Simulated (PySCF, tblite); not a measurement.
# C₄H₅AsBN: geometry, infrared bands and NMR shifts

What infrared bands and NMR shifts should C₄H₅AsBN (`CC#CB([AsH2])C#N`) show?

Computed with tblite 0.8.0 and PySCF 2.14.0, with density-fitted response routines of our own, on a single molecule in the gas phase. Atoms count from 0, in the outputs and in this text.

### Step 1. The starting structure

12 atoms, charge 0, multiplicity 1; geometry from: force field or distance geometry start.

Bonds of the start (Å): C0–C1 1.46, C1–C2 1.22, C2–B3 1.55, B3–As4 2.03, B3–C5 1.55, C5–N6 1.18, C0–H7 1.12, C0–H8 1.13, C0–H9 1.10, As4–H10 1.54, As4–H11 1.57.

### Step 2. Relaxing the molecule with GFN2-xTB

Job settings and geometry (Å):

```
{"job": {"kind": "relax", "xc": "GFN2-xTB", "basis": "xTB"}, "charge": 0, "multiplicity": 1}
C     -2.684700     0.430600     1.094300
C     -1.389000     0.155300     0.479000
C     -0.290600    -0.080400     0.011800
B      1.104200    -0.368200    -0.595300
As     2.005500     1.221400    -1.476000
C      2.047600    -1.397800     0.073800
N      2.763100    -2.177300     0.590500
H     -3.170700     1.248400     0.504500
H     -2.536000     0.812200     2.144400
H     -3.255500    -0.506000     1.128000
H      3.445100     1.312700    -0.940500
H      1.962200     1.112900    -3.040500
```

Started as:

```
OMP_NUM_THREADS=1 python probes_run.py task.json out
```

This one command runs all jobs of the session in turn.

The log of the run:

```text
step      E/eV     max force
  0    -475.35927    3.091
  1    -475.37262    7.840
  2    -475.68068    1.416
  3    -475.86066    1.645
  4    -475.92955    3.751
  5    -476.08168    1.443
  6    -476.14727    1.034
  7    -476.21850    1.574
  8    -476.24157    1.149
  9    -476.25888    0.356
 10    -476.27025    0.581
 11    -476.28272    0.756
 12    -476.29360    0.574
 13    -476.30205    0.245
 14    -476.30898    0.413
 15    -476.31857    0.676
 16    -476.32878    0.585
 17    -476.33628    0.265
 18    -476.34046    0.171
 19    -476.34300    0.283
 20    -476.34533    0.267
 21    -476.34791    0.181
 22    -476.35084    0.181
 23    -476.35430    0.242
 24    -476.35828    0.267
 25    -476.36166    0.201
 26    -476.36399    0.158
 27    -476.36603    0.156
 28    -476.36821    0.233
 29    -476.37065    0.228
 30    -476.37312    0.122
 31    -476.37527    0.120
 32    -476.37720    0.244
 33    -476.37952    0.289
 34    -476.38222    0.391
 35    -476.38449    0.166
 36    -476.38620    0.101
 37    -476.38746    0.129
 38    -476.38918    0.176
 39    -476.39057    0.148
 40    -476.39225    0.089
 41    -476.39341    0.104
 42    -476.39428    0.117
 43    -476.39488    0.068
 44    -476.39535    0.068
 45    -476.39583    0.063
 46    -476.39632    0.074
 47    -476.39677    0.061
 48    -476.39716    0.061
 49    -476.39761    0.083
 50    -476.39817    0.130
 51    -476.39881    0.110
 52    -476.39935    0.089
 53    -476.39981    0.087
 54    -476.40042    0.144
 55    -476.40132    0.194
 56    -476.40240    0.145
 57    -476.40322    0.100
 58    -476.40382    0.093
 59    -476.40462    0.140
 60    -476.40617    0.240
 61    -476.40830    0.174
 62    -476.41085    0.208
 63    -476.41214    0.098
 64    -476.41334    0.108
 65    -476.41436    0.128
 66    -476.41842    0.315
 67    -476.42049    0.244
 68    -476.42241    0.150
 69    -476.42482    0.124
 70    -476.42690    0.221
 71    -476.43019    0.151
 72    -476.43157    0.216
 73    -476.43174    0.189
 74    -476.43379    0.116
 75    -476.43452    0.081
 76    -476.43675    0.150
 77    -476.43775    0.134
 78    -476.44005    0.197
 79    -476.44287    0.303
 80    -476.44549    0.226
 81    -476.44759    0.462
 82    -476.44990    0.194
 83    -476.45177    0.235
 84    -476.45278    0.085
 85    -476.45380    0.090
 86    -476.45427    0.090
 87    -476.45462    0.066
 88    -476.45491    0.041
 89    -476.45531    0.054
 90    -476.45594    0.063
 91    -476.45649    0.056
 92    -476.45683    0.051
 93    -476.45706    0.044
 94    -476.45730    0.047
 95    -476.45749    0.032
 96    -476.45759    0.019
 97    -476.45762    0.015
 98    -476.45765    0.022
 99    -476.45769    0.030
100    -476.45774    0.032
101    -476.45781    0.027
102    -476.45795    0.038
103    -476.45821    0.050
104    -476.45862    0.085
105    -476.45905    0.112
106    -476.45931    0.079
107    -476.45938    0.053
108    -476.45942    0.020
109    -476.45944    0.016
110    -476.45947    0.013
111    -476.45948    0.025
112    -476.45952    0.025
113    -476.45957    0.040
114    -476.45965    0.022
115    -476.45974    0.020
116    -476.45981    0.032
117    -476.45986    0.028
118    -476.45988    0.015
119    -476.45988    0.005
```

The steps of the relaxation: (not every step is listed)

```csv
step,energy from step 0 (eV),largest force (eV/Å)
0,0.0000,3.0915
1,-0.0134,7.8399
2,-0.3214,1.4158
3,-0.5014,1.6446
4,-0.5703,3.7514
5,-0.7224,1.4427
6,-0.7880,1.0344
7,-0.8592,1.5742
8,-0.8823,1.1488
18,-0.9812,0.1707
28,-1.0089,0.2327
38,-1.0299,0.1765
48,-1.0379,0.0607
58,-1.0446,0.0935
68,-1.0631,0.1495
78,-1.0808,0.1967
88,-1.0956,0.0411
98,-1.0984,0.0217
108,-1.1002,0.0195
114,-1.1004,0.0217
115,-1.1005,0.0201
116,-1.1005,0.0323
117,-1.1006,0.0282
118,-1.1006,0.0153
119,-1.1006,0.0051
```

Distances of close pairs at the start and the end, largest changes first:

```csv
bond,before (Å),after (Å),change (Å)
As4–H11,1.569,1.504,-0.065
C2–B3,1.548,1.488,-0.060
As4–H10,1.539,1.501,-0.037
C0–H8,1.127,1.090,-0.037
B3–C5,1.548,1.516,-0.033
C0–H7,1.119,1.090,-0.029
C5–N6,1.178,1.151,-0.027
C0–C1,1.461,1.440,-0.020
```

The final coordinates are the input of the step that follows.

### Step 3. Harmonic vibrations with GFN2-xTB

Job settings and geometry (Å):

```
{"job": {"kind": "ir", "xc": "GFN2-xTB", "basis": "xTB"}, "charge": 0, "multiplicity": 1}
C     -2.622355     0.368890     0.902285
C     -1.236577     0.228513     0.535073
C     -0.069153     0.107516     0.232205
B      1.359177    -0.041962    -0.157752
As     2.358774     1.361279    -1.209545
C      2.134390    -1.252952     0.321972
N      2.766093    -2.156871     0.650188
H     -3.118515     1.099311     0.262732
H     -2.688256     0.703146     1.938188
H     -3.130166    -0.591947     0.815194
H      3.008241     0.364352    -2.125365
H      1.239546     1.574760    -2.191202
```

The log of the run:

```text
mode    cm-1     km/mol
  1     -11.8      0.42
  2      59.0      0.93
  3      90.4      1.61
  4      93.6      4.26
  5     119.5      1.43
  6     223.1     20.26
  7     237.4      5.32
  8     319.8      0.24
  9     347.8      2.72
 10     355.3      0.55
 11     427.0     18.20
 12     460.7      1.11
 13     641.5      5.64
 14     663.6     30.16
 15     821.1     57.32
 16     984.6     27.19
 17     996.2     53.99
 18    1001.5    163.78
 19    1024.6      6.91
 20    1256.4     12.28
 21    1381.9      4.70
 22    1439.1      8.59
 23    1443.0      9.09
 24    1897.2    585.85
 25    1913.9    687.14
 26    2278.7    330.77
 27    2315.0     90.84
 28    2997.4     14.24
 29    2998.9     14.47
 30    3006.1     18.20
```

The strongest bands and the atoms that carry them (share of the mass-weighted mode):

```csv
cm⁻¹,km/mol,atoms
664,30.2,"H11 63 %, H10 28 %"
821,57.3,"B3 63 %, C0 19 %"
996,54.0,"H8 32 %, H9 21 %, C0 17 %"
1002,163.8,"H10 40 %, H11 39 %"
1897,585.9,H11 96 %
1914,687.1,H10 96 %
2279,330.8,"C1 51 %, C2 46 %"
2315,90.8,"C5 58 %, N6 41 %"
```

### Step 4. NMR shieldings: PBE0/pcSseg-1

Settings changed since step 3:

```diff
@@ -1,2 +1,2 @@
-{"job": {"kind": "ir", "xc": "GFN2-xTB", "basis": "xTB"}, "charge": 0, "multiplicity": 1}
+{"job": {"kind": "nmr", "xc": "PBE0", "basis": "pcSseg-1"}, "charge": 0, "multiplicity": 1}
 C     -2.622355     0.368890     0.902285
```

Level: GIAO PBE0/pcSseg-1 NMR shielding, non-relativistic, gas phase.

The log of the run:

```text
coarse grid: 50712 points
cycle   1  E = -2469.9692275029  dE = -4.168e-03  |g| = 7.755e-01  |ddm| = 3.715e+00
cycle   2  E = -2469.9081749354  dE =  6.105e-02  |g| = 8.156e-01  |ddm| = 1.010e+00
cycle   3  E = -2469.9950818013  dE = -8.691e-02  |g| = 3.801e-01  |ddm| = 7.057e-01
cycle   4  E = -2470.0251102340  dE = -3.003e-02  |g| = 8.769e-02  |ddm| = 2.438e-01
cycle   5  E = -2470.0261938537  dE = -1.084e-03  |g| = 4.108e-02  |ddm| = 9.025e-02
cycle   6  E = -2470.0266009974  dE = -4.071e-04  |g| = 9.368e-03  |ddm| = 3.281e-02
cycle   7  E = -2470.0266247175  dE = -2.372e-05  |g| = 2.007e-03  |ddm| = 1.264e-02
cycle   8  E = -2470.0266259180  dE = -1.200e-06  |g| = 4.462e-04  |ddm| = 2.971e-03
final grid: 106968 points
cycle   9  E = -2470.0266758164  dE = -4.892e-09  |g| = 5.647e-04  |ddm| = 2.099e-03
cycle  10  E = -2470.0266756338  dE =  1.826e-07  |g| = 1.001e-03  |ddm| = 1.260e-03
cycle  11  E = -2470.0266758921  dE = -2.583e-07  |g| = 2.328e-04  |ddm| = 8.262e-04
cycle  12  E = -2470.0266759045  dE = -1.241e-08  |g| = 4.087e-05  |ddm| = 1.640e-04
cycle  13  E = -2470.0266759048  dE = -3.492e-10  |g| = 1.153e-05  |ddm| = 3.072e-05
converged SCF energy = -2470.0266759048

GIAO shielding tensors (ppm)
atom      isotropic    diamagn.    paramagn.     s11        s22        s33       span
  0 C      177.774     252.535     -74.761    170.989    172.772    189.561     18.572
  1 C       21.157     273.898    -252.741    -27.730      0.850     90.353    118.083
  2 C       87.561     257.293    -169.732    -12.538      6.562    268.659    281.196
  3 B       34.281     193.027    -158.746    -84.136     53.595    133.385    217.521
  4 As    1703.407    2877.771   -1174.365   1399.850   1736.873   1973.498    573.648
  5 C       56.975     260.558    -203.583    -65.084    -59.921    295.930    361.013
  6 N     -132.275     337.770    -470.045   -286.185   -228.225    117.584    403.769
  7 H       29.076      28.349       0.727     24.228     27.750     35.250     11.022
  8 H       29.083      27.586       1.497     24.750     27.174     35.326     10.577
  9 H       29.092      28.531       0.561     24.432     27.270     35.573     11.140
 10 H       28.209      27.958       0.251     21.311     24.027     39.289     17.978
 11 H       28.285      29.523      -1.238     21.214     24.596     39.047     17.832
```

Wall time 47 s (1 thread of Arm Neoverse N1, shared host); peak memory 0.76 GiB.

The references, computed at this level on geometries of the same kind, shield at (ppm): ¹H TMS 31.72, ¹³C TMS 186.9, ¹⁵N NH3 267.7, ¹¹B BF3·OEt2 100.1, ⁷⁵As AsH3 1989. Their shielding less the atom's gives the shift. The references are single molecules in the gas phase, so shifts against H2O, NH3, PH3, H3PO4 or CFCl3 are not on the usual liquid scales and can be off by tens of ppm. Shifts against hydride references such as AlH4− lie on their own scale. Atoms listed in one row are averaged.

```csv
atoms,environment,σ (ppm),δ (ppm)
C1,alkyne carbon,21.2,165.8
C5,nitrile carbon,57.0,130.0
C2,alkyne carbon,87.6,99.4
C0,propargylic methyl carbon,177.8,9.2
"H10, H11",hydrogen on an arsenic bonded to B,28.25,3.47
"H7, H8, H9",hydrogen on a propargylic methyl carbon,29.08,2.63
B3,"boron bonded to 2 C, As",34.3,65.8
As4,"arsenic bonded to B, 2 H",1703,285
N6,nitrile nitrogen,-132.3,400.0
```

The run also stored atomic charges by several schemes (e):

```csv
atoms,Mulliken,IAO,Hirshfeld,ESP fit
C0,-0.16,-0.44,-0.09,-0.57
C1,-0.21,0.06,0.02,0.34
C2,-0.24,-0.17,-0.14,-0.52
B3,0.48,0.00,0.13,0.35
As4,-0.21,0.16,0.09,-0.13
C5,-0.08,0.05,0.00,0.24
N6,-0.22,-0.19,-0.19,-0.40
```

Mayer bond orders: C0–C1 1.19, C1–C2 2.51, C2–B3 1.12, B3–As4 1.01, B3–C5 0.94, C5–N6 2.87.

### Step 5. Summary of results

```
                                                              quantity                        value
                             strongest single infrared mode (GFN2-xTB)        1914 cm⁻¹, 687 km/mol
                                          zero-point energy (GFN2-xTB)                45.5 kcal/mol
                                ¹³C shifts against TMS (PBE0/pcSseg-1)  165.8, 130.0, 99.4, 9.2 ppm
¹H shifts against TMS (PBE0/pcSseg-1, means over atoms taken as alike)               3.47, 2.63 ppm
                           ¹¹B shifts against BF3·OEt2 (PBE0/pcSseg-1)                     65.8 ppm
                              ⁷⁵As shifts against AsH3 (PBE0/pcSseg-1)                      285 ppm
                                ¹⁵N shifts against NH3 (PBE0/pcSseg-1)                    400.0 ppm
```

In words: Relaxing lowered the energy by 1.101 eV in 119 steps; the close pair that moved most is As4–H11, from 1.569 to 1.504 Å. The lowest mode is slightly imaginary (12i cm⁻¹), a soft motion within the noise of the Hessian, so the minimum is not strictly shown. The strongest single mode, at 1914 cm⁻¹, moves mainly H10. Unscaled tight-binding wavenumbers are off by several per cent, some by more. Its intensities can rank the bands wrongly. At PBE0/pcSseg-1: The largest span, 574 ppm, is at As4, where the paramagnetic term is -1174 ppm. Spin-orbit coupling is left out, which matters for shieldings and couplings at and beside the heavy atoms.
